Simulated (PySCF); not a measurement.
**SiH3Br (SMILES [SiH3]Br) at 6 levels**

Aim: a comparison of 6 runs (HF/STO-3G, BHLYP/def2-TZVP, BLYP/def2-TZVP, r2SCAN/def2-TZVP, revPBE/def2-TZVP, wB97X/def2-TZVP) of SiH3Br. Input form: a Python script.

The calculation is run with PySCF 2.14.0.

1 further run of the same task is left out (set aside as unsound or not needed).

### 1 The molecule

The species is SiH3Br (5 atoms), meant as a singlet with charge 0. As SMILES, `[SiH3]Br`. The Si1–H4 distance was set to 1.925 Å, away from the relaxed value.

Bond lengths: Si1–Br2 2.219 Å, Si1–H3 1.481 Å, Si1–H5 1.481 Å. Angles: Br2–Si1–H3 108.4°, Br2–Si1–H5 108.4°, H3–Si1–H5 110.5°. A long bond or contact: Si1–H4 1.925 Å.

### 2 The energy at HF/STO-3G (run 1)

Input file calc.py:

```python
from pyscf import gto

mol = gto.Mole()
mol.atom = '''
Si    -0.003994     0.292314     0.304465
Br     1.996446    -0.468916     0.890935
H     -0.921124     0.131044     1.455535
H     -0.625550    -0.731350    -1.202270
H      0.127916     1.721774    -0.057925
'''
mol.max_memory = 1860
mol.basis = 'sto-3g'
mol.verbose = 3
mol.spin = 0
mol.build()

calc0 = mol.RHF()
calc0.conv_tol = 1e-10
calc0.kernel()
if not calc0.converged:
    calc0 = calc0.newton().run(calc0.mo_coeff, calc0.mo_occ)

etot = calc0.e_tot
print('E = %.10f Eh' % etot)
```

Run with:

```console
$ OMP_NUM_THREADS=1 python calc.py
```

The program printed:

```text
converged SCF energy = -2831.97369169476
E = -2831.9736916948 Eh
```

Wall time 0.82 s (1 thread of Arm Neoverse V1, shared host); peak memory 0.12 GiB.

### 3 The energy at BHLYP/def2-TZVP (run 2)

Input file geometry.xyz:

```xyz
5

Si    -0.003994     0.292314     0.304465
Br     1.996446    -0.468916     0.890935
H     -0.921124     0.131044     1.455535
H     -0.625550    -0.731350    -1.202270
H      0.127916     1.721774    -0.057925
```

Input file run.py:

```python
from pyscf import gto, dft

system = gto.M(
    atom='geometry.xyz',
    max_memory=1860,
    verbose=3,
    basis='def2-tzvp',
)

myscf = dft.RKS(system, xc='bhandhlyp')
myscf.grids.level = 5
myscf.conv_tol = 1e-10
myscf.kernel()
if not myscf.converged:
    myscf = myscf.newton().run(myscf.mo_coeff, myscf.mo_occ)

e_final = myscf.e_tot
print('E = %.10f Eh' % e_final)
```

Run with:

```console
$ OMP_NUM_THREADS=1 python run.py
```

The program printed:

```text
converged SCF energy = -2865.4470727117
E = -2865.4470727117 Eh
```

It took 14 s on 1 thread of Arm Neoverse V1, shared host; peak memory 0.53 GiB.

Runs 3 to 4 aren't shown in full; the table further down has their settings and results.

### 4 The energy at revPBE/def2-TZVP (run 5)

Input file start.xyz:

```xyz
5
BrH3Si
Si    -0.003994     0.292314     0.304465
Br     1.996446    -0.468916     0.890935
H     -0.921124     0.131044     1.455535
H     -0.625550    -0.731350    -1.202270
H      0.127916     1.721774    -0.057925
```

Input file calc.py:

```python
from pyscf import gto, dft

mol = gto.M(
    atom='start.xyz',
    basis='def2-tzvp',
    max_memory=1860,
    verbose=3,
    charge=0,
)

mf = dft.RKS(mol, xc='revpbe')
mf.conv_tol = 1e-10
mf.grids.level = 5
mf.kernel()
if not mf.converged:
    mf = mf.newton().run(mf.mo_coeff, mf.mo_occ)

e_tot = mf.e_tot
print(f'total energy: {e_tot:.8f} hartree')
```

Run with:

```console
$ OMP_NUM_THREADS=1 python calc.py
```

The program printed:

```text
converged SCF energy = -2865.17881871165
total energy: -2865.17881871 hartree
```

It took 14 s on 1 thread of Arm Neoverse V1, shared host; peak memory 0.53 GiB.

### 5 A single-point energy at wB97X/def2-TZVP (run 6)

Input file run.py:

```python
from pyscf import gto, dft

mol = gto.M(
    atom='''
Si  -0.003994   0.292314   0.304465
Br   1.996446  -0.468916   0.890935
H   -0.921124   0.131044   1.455535
H   -0.625550  -0.731350  -1.202270
H    0.127916   1.721774  -0.057925
''',
    charge=0,
    max_memory=1860,
    basis='def2-tzvp',
    spin=0,
    verbose=3,
)

mf = dft.RKS(mol, xc='wb97x')
mf.grids.level = 5
mf.conv_tol = 1e-10
mf.kernel()
if not mf.converged:
    mf = mf.newton().run(mf.mo_coeff, mf.mo_occ)

e_tot = mf.e_tot
print('Final energy', e_tot)
```

Run with:

```console
$ OMP_NUM_THREADS=1 python run.py
```

The program printed:

```text
converged SCF energy = -2865.48155416597
Final energy -2865.4815541659727
```

Wall time 27 s (1 thread of Arm Neoverse V1, shared host); peak memory 0.53 GiB.

### 6 All runs side by side

| run | level | integration grid | energy (Eh) | dipole moment (D) | HOMO energy (eV) | LUMO energy (eV) | wall time |
| --- | --- | --- | --- | --- | --- | --- | --- |
| 1 | HF/STO-3G | – | -2831.973692 | 2.16 | -8.12 | 7.64 | 0.82 s |
| 2 | BHLYP/def2-TZVP | 5 | -2865.447073 | 1.22 | -9.36 | 0.17 | 14 s |
| 3 | BLYP/def2-TZVP | 5 | -2865.475850 | 1.03 | -6.95 | -1.56 | 14 s |
| 4 | r2SCAN/def2-TZVP | 5 | -2865.414275 | 1.08 | -7.40 | -1.35 | 29 s |
| 5 | revPBE/def2-TZVP | 5 | -2865.178819 | 1.00 | -7.06 | -1.56 | 14 s |
| 6 | wB97X/def2-TZVP | 5 | -2865.481554 | 1.17 | -10.59 | 1.34 | 27 s |

### 7 Summary of results

```
            quantity           value
 run 6: total energy  -2865.48155 Eh
run 6: dipole moment          1.17 D
  run 6: HOMO energy       -10.59 eV
  run 6: LUMO energy         1.34 eV
run 6: HOMO–LUMO gap        11.93 eV
```

In words: The dipole moment (its size) runs from 1.00 D (revPBE/def2-TZVP) to 2.16 D (HF/STO-3G). The two ends differ in method and basis. The HOMO–LUMO gap runs from 5.38 eV (BLYP/def2-TZVP) to 15.76 eV (HF/STO-3G). Totals of different functionals can't be ranked against each other. In run 1 the basis is minimal, so the values are rough. All runs together took 99 s, the longest 29 s.
